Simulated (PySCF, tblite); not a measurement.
# C₁₀H₁₀Fe: changes of charge, part 2 of 2

tblite 0.8.0 and PySCF 2.14.0. Atoms count from 0. The steps go on from the part before.

### 10 Single point (C10H10Fe+ (doublet)): M06-L/ma-def2-SVP in dimethylsulfoxide

Geometry: PBE0-D3(BJ)/def2-SVP.

Job settings and geometry (Å):

```
{"job": {"kind": "sp", "xc": "M06-L", "basis": "ma-def2-SVP", "grid": 3, "solvent": "dimethylsulfoxide"}, "charge": 1, "multiplicity": 2}
Fe    -0.002085     0.003936    -0.000460
C      1.202683    -0.000421     1.761993
C      0.377742     1.153263     1.717496
C     -0.980490     0.724463     1.655781
C     -0.987033    -0.704961     1.658772
C      0.366789    -1.146090     1.722546
C      1.204666     0.002106    -1.761241
C      0.374618     1.152274    -1.719956
C     -0.981820     0.717790    -1.658545
C     -0.982312    -0.711674    -1.658558
C      0.373589    -1.147170    -1.720175
H      2.292828    -0.005696     1.774695
H      0.725042     2.186384     1.709415
H     -1.856501     1.371453     1.621180
H     -1.868898    -1.344053     1.625808
H      0.704226    -2.182512     1.717501
H      2.294825     0.001558    -1.772900
H      0.717398     2.186924    -1.713183
H     -1.860585     1.361140    -1.625961
H     -1.861540    -1.354379    -1.625515
H      0.715525    -2.182106    -1.712662
```

The program printed:

```text
final grid: 260168 points
cycle   1  E = -1650.1509869702  dE =  7.113e-04  |g| = 6.152e-02  |ddm| = 1.132e+00
cycle   2  E = -1650.0790072707  dE =  7.198e-02  |g| = 4.810e-01  |ddm| = 9.902e-01
cycle   3  E = -1650.1522316519  dE = -7.322e-02  |g| = 1.531e-02  |ddm| = 8.165e-01
cycle   4  E = -1650.1523425115  dE = -1.109e-04  |g| = 1.437e-03  |ddm| = 5.778e-02
cycle   5  E = -1650.1523432826  dE = -7.711e-07  |g| = 8.349e-04  |ddm| = 1.014e-02
cycle   6  E = -1650.1523436205  dE = -3.379e-07  |g| = 2.839e-04  |ddm| = 7.098e-03
cycle   7  E = -1650.1523436629  dE = -4.238e-08  |g| = 8.430e-05  |ddm| = 1.515e-03
cycle   8  E = -1650.1523436707  dE = -7.801e-09  |g| = 4.642e-05  |ddm| = 9.374e-04
converged SCF energy = -1650.1523436707
```

Run time: 2 min. Hardware: 1 thread of AMD EPYC 7R43, shared host; peak memory 1.4 GiB.

### 11 Single point (C10H10Fe): M06-L/ma-def2-SVP in tetrahydrofuran

Geometry: PBE0-D3(BJ)/def2-SVP.

Job settings and geometry (Å):

```
{"job": {"kind": "sp", "xc": "M06-L", "basis": "ma-def2-SVP", "grid": 3, "solvent": "tetrahydrofuran"}, "charge": 0, "multiplicity": 1}
Fe     0.000321     0.001711     0.000374
C      1.211434    -0.000304     1.638148
C      0.376095     1.155187     1.635854
C     -0.980919     0.717968     1.634323
C     -0.984428    -0.707779     1.635260
C      0.370408    -1.151654     1.637345
C      1.212814     0.001082    -1.637397
C      0.374985     1.154611    -1.636754
C     -0.980939     0.714428    -1.636074
C     -0.981281    -0.711200    -1.635850
C      0.374426    -1.152037    -1.636375
H      2.300191    -0.003008     1.619510
H      0.715138     2.189793     1.615236
H     -1.860150     1.359983     1.611914
H     -1.866789    -1.345515     1.613711
H      0.704361    -2.187940     1.618152
H      2.301558     0.000811    -1.617774
H      0.711723     2.189982    -1.616711
H     -1.861608     1.354517    -1.614996
H     -1.862252    -1.350867    -1.614579
H      0.710647    -2.187569    -1.616088
```

The program printed:

```text
final grid: 260168 points
cycle   1  E = -1650.3277643964  dE = -2.021e-04  |g| = 2.431e-02  |ddm| = 1.098e+00
cycle   2  E = -1650.3263125019  dE =  1.452e-03  |g| = 1.022e-01  |ddm| = 4.097e-01
cycle   3  E = -1650.3273696240  dE = -1.057e-03  |g| = 5.900e-02  |ddm| = 4.284e-01
cycle   4  E = -1650.3279141577  dE = -5.445e-04  |g| = 2.210e-03  |ddm| = 2.040e-01
cycle   5  E = -1650.3279151295  dE = -9.718e-07  |g| = 8.483e-04  |ddm| = 1.039e-02
cycle   6  E = -1650.3279152611  dE = -1.316e-07  |g| = 3.071e-04  |ddm| = 8.436e-03
cycle   7  E = -1650.3279152750  dE = -1.391e-08  |g| = 8.588e-05  |ddm| = 1.836e-03
cycle   8  E = -1650.3279152768  dE = -1.849e-09  |g| = 2.035e-05  |ddm| = 3.992e-04
converged SCF energy = -1650.3279152768
```

Run time: 78 s. Hardware: 1 thread of AMD EPYC 7R43, shared host; peak memory 1.4 GiB.

### 12 Single point (C₁₀H₁₀Fe+ (doublet)): M06-L/ma-def2-SVP in tetrahydrofuran

Geometry: PBE0-D3(BJ)/def2-SVP.

Job settings and geometry (Å):

```
{"job": {"kind": "sp", "xc": "M06-L", "basis": "ma-def2-SVP", "grid": 3, "solvent": "tetrahydrofuran"}, "charge": 1, "multiplicity": 2}
Fe    -0.002085     0.003936    -0.000460
C      1.202683    -0.000421     1.761993
C      0.377742     1.153263     1.717496
C     -0.980490     0.724463     1.655781
C     -0.987033    -0.704961     1.658772
C      0.366789    -1.146090     1.722546
C      1.204666     0.002106    -1.761241
C      0.374618     1.152274    -1.719956
C     -0.981820     0.717790    -1.658545
C     -0.982312    -0.711674    -1.658558
C      0.373589    -1.147170    -1.720175
H      2.292828    -0.005696     1.774695
H      0.725042     2.186384     1.709415
H     -1.856501     1.371453     1.621180
H     -1.868898    -1.344053     1.625808
H      0.704226    -2.182512     1.717501
H      2.294825     0.001558    -1.772900
H      0.717398     2.186924    -1.713183
H     -1.860585     1.361140    -1.625961
H     -1.861540    -1.354379    -1.625515
H      0.715525    -2.182106    -1.712662
```

The program printed:

```text
final grid: 260168 points
cycle   1  E = -1650.1425302477  dE =  5.357e-04  |g| = 5.153e-02  |ddm| = 9.382e-01
cycle   2  E = -1650.0919908757  dE =  5.054e-02  |g| = 4.029e-01  |ddm| = 8.411e-01
cycle   3  E = -1650.1434025870  dE = -5.141e-02  |g| = 1.284e-02  |ddm| = 7.037e-01
cycle   4  E = -1650.1434826890  dE = -8.010e-05  |g| = 1.152e-03  |ddm| = 5.206e-02
cycle   5  E = -1650.1434831515  dE = -4.625e-07  |g| = 7.036e-04  |ddm| = 7.554e-03
cycle   6  E = -1650.1434833914  dE = -2.399e-07  |g| = 2.366e-04  |ddm| = 5.240e-03
cycle   7  E = -1650.1434834202  dE = -2.880e-08  |g| = 6.685e-05  |ddm| = 1.200e-03
cycle   8  E = -1650.1434834237  dE = -3.538e-09  |g| = 3.107e-05  |ddm| = 5.972e-04
converged SCF energy = -1650.1434834237
```

Wall time 1.9 min (1 thread of AMD EPYC 7R43, shared host); peak memory 1.4 GiB.

### 13 Single point (C₁₀H₁₀Fe): M06-L/ma-def2-SVP in water

Geometry: PBE0-D3(BJ)/def2-SVP.

Job settings and geometry (Å):

```
{"job": {"kind": "sp", "xc": "M06-L", "basis": "ma-def2-SVP", "grid": 3, "solvent": "water"}, "charge": 0, "multiplicity": 1}
Fe     0.000321     0.001711     0.000374
C      1.211434    -0.000304     1.638148
C      0.376095     1.155187     1.635854
C     -0.980919     0.717968     1.634323
C     -0.984428    -0.707779     1.635260
C      0.370408    -1.151654     1.637345
C      1.212814     0.001082    -1.637397
C      0.374985     1.154611    -1.636754
C     -0.980939     0.714428    -1.636074
C     -0.981281    -0.711200    -1.635850
C      0.374426    -1.152037    -1.636375
H      2.300191    -0.003008     1.619510
H      0.715138     2.189793     1.615236
H     -1.860150     1.359983     1.611914
H     -1.866789    -1.345515     1.613711
H      0.704361    -2.187940     1.618152
H      2.301558     0.000811    -1.617774
H      0.711723     2.189982    -1.616711
H     -1.861608     1.354517    -1.614996
H     -1.862252    -1.350867    -1.614579
H      0.710647    -2.187569    -1.616088
```

The program printed:

```text
final grid: 260168 points
cycle   1  E = -1650.3288196007  dE = -3.420e-04  |g| = 2.873e-02  |ddm| = 1.366e+00
cycle   2  E = -1650.3270998285  dE =  1.720e-03  |g| = 1.116e-01  |ddm| = 4.952e-01
cycle   3  E = -1650.3281633579  dE = -1.064e-03  |g| = 7.492e-02  |ddm| = 4.909e-01
cycle   4  E = -1650.3290321165  dE = -8.688e-04  |g| = 2.725e-03  |ddm| = 2.486e-01
cycle   5  E = -1650.3290335719  dE = -1.455e-06  |g| = 1.040e-03  |ddm| = 1.359e-02
cycle   6  E = -1650.3290337712  dE = -1.993e-07  |g| = 3.878e-04  |ddm| = 1.238e-02
cycle   7  E = -1650.3290337946  dE = -2.341e-08  |g| = 7.843e-05  |ddm| = 2.326e-03
cycle   8  E = -1650.3290337961  dE = -1.496e-09  |g| = 2.540e-05  |ddm| = 3.672e-04
converged SCF energy = -1650.3290337961
```

Run time: 67 s. Hardware: 1 thread of AMD EPYC 7R43, shared host; peak memory 1.4 GiB.

### 14 Single point (C10H10Fe+ (doublet)): M06-L/ma-def2-SVP in water

Geometry: PBE0-D3(BJ)/def2-SVP.

Job settings and geometry (Å):

```
{"job": {"kind": "sp", "xc": "M06-L", "basis": "ma-def2-SVP", "grid": 3, "solvent": "water"}, "charge": 1, "multiplicity": 2}
Fe    -0.002085     0.003936    -0.000460
C      1.202683    -0.000421     1.761993
C      0.377742     1.153263     1.717496
C     -0.980490     0.724463     1.655781
C     -0.987033    -0.704961     1.658772
C      0.366789    -1.146090     1.722546
C      1.204666     0.002106    -1.761241
C      0.374618     1.152274    -1.719956
C     -0.981820     0.717790    -1.658545
C     -0.982312    -0.711674    -1.658558
C      0.373589    -1.147170    -1.720175
H      2.292828    -0.005696     1.774695
H      0.725042     2.186384     1.709415
H     -1.856501     1.371453     1.621180
H     -1.868898    -1.344053     1.625808
H      0.704226    -2.182512     1.717501
H      2.294825     0.001558    -1.772900
H      0.717398     2.186924    -1.713183
H     -1.860585     1.361140    -1.625961
H     -1.861540    -1.354379    -1.625515
H      0.715525    -2.182106    -1.712662
```

The program printed:

```text
final grid: 260168 points
cycle   1  E = -1650.1516268630  dE =  7.250e-04  |g| = 6.232e-02  |ddm| = 1.148e+00
cycle   2  E = -1650.0777702160  dE =  7.386e-02  |g| = 4.872e-01  |ddm| = 1.002e+00
cycle   3  E = -1650.1529042691  dE = -7.513e-02  |g| = 1.551e-02  |ddm| = 8.252e-01
cycle   4  E = -1650.1530177390  dE = -1.135e-04  |g| = 1.465e-03  |ddm| = 5.820e-02
cycle   5  E = -1650.1530185460  dE = -8.070e-07  |g| = 8.461e-04  |ddm| = 1.041e-02
cycle   6  E = -1650.1530188934  dE = -3.474e-07  |g| = 2.869e-04  |ddm| = 7.293e-03
cycle   7  E = -1650.1530189368  dE = -4.335e-08  |g| = 8.616e-05  |ddm| = 1.541e-03
cycle   8  E = -1650.1530189451  dE = -8.343e-09  |g| = 4.799e-05  |ddm| = 9.737e-04
converged SCF energy = -1650.1530189451
```

It took 2.1 min on 1 thread of AMD EPYC 7R43, shared host; peak memory 1.4 GiB.

### 15 Changes of charge: M06-L/ma-def2-SVP

This step combines the energies above: geometries from PBE0-D3(BJ)/def2-SVP, zero-point and thermal terms from GFN2-xTB.

Job settings and geometry (Å):

```
{"job": {"kind": "rx", "dirs": [1], "deep": 6, "no_vertical": 1, "level": {"xc": "M06-L", "basis": "ma-def2-SVP", "grid": 3, "solvents": ["dimethylsulfoxide", "tetrahydrofuran", "water"]}}, "charge": 0, "multiplicity": 1}
Fe     0.000321     0.001711     0.000374
C      1.211434    -0.000304     1.638148
C      0.376095     1.155187     1.635854
C     -0.980919     0.717968     1.634323
C     -0.984428    -0.707779     1.635260
C      0.370408    -1.151654     1.637345
C      1.212814     0.001082    -1.637397
C      0.374985     1.154611    -1.636754
C     -0.980939     0.714428    -1.636074
C     -0.981281    -0.711200    -1.635850
C      0.374426    -1.152037    -1.636375
H      2.300191    -0.003008     1.619510
H      0.715138     2.189793     1.615236
H     -1.860150     1.359983     1.611914
H     -1.866789    -1.345515     1.613711
H      0.704361    -2.187940     1.618152
H      2.301558     0.000811    -1.617774
H      0.711723     2.189982    -1.616711
H     -1.861608     1.354517    -1.614996
H     -1.862252    -1.350867    -1.614579
H      0.710647    -2.187569    -1.616088
```

Output (the driver's rows laid out field by field):

```text
ionisation and electron attachment, M06-L/ma-def2-SVP // PBE0-D3(BJ)/def2-SVP

row 1
  change                  oxidation
  charge                  1
  multiplicity            2
  formula                 C10H10Fe
  kept                    yes
  pieces                  1
  point_group             C2v
  adiabatic_electronic_ev 6.7106
  adiabatic_ev            6.6931
  free_energy_ev          6.6114
  s2                      0.786
  bonds_moved             0 1 2.037 2.135; 0 6 2.038 2.135; 0 5 2.036 2.104; 0 10 2.037 2.103
  spin_on                 0 Fe 1.212
  charge_moved            0 Fe 0.227
  vertical_back_ev        6.5144
  relaxation_parent_ev    0.1962
  solution                solvent dimethylsulfoxide, absolute_potential_v 4.7064, solvation_parent_kj -13.74, solvation_ion_kj -197.54; solvent tetrahydrofuran, absolute_potential_v 4.9195, solvation_parent_kj -11.03, solvation_ion_kj -174.28; solvent water, absolute_potential_v 4.6904, solvation_parent_kj -13.97, solvation_ion_kj -199.32
```

Wall time 45 min (1 thread of AMD EPYC 7R43, shared host); peak memory 1.4 GiB.

### 16 Summary of results

The summary covers parts 1 to 2.

| quantity | value |
| --- | --- |
| strongest single infrared mode (GFN2-xTB) | 3119 cm⁻¹, 133 km/mol |
| zero-point energy (GFN2-xTB) | 100.5 kcal/mol |

In words: No mode is imaginary among the 57: a minimum at this level. GFN2-xTB is a fitted tight-binding method: band positions and strengths are rough. Its intensities can rank the bands wrongly.
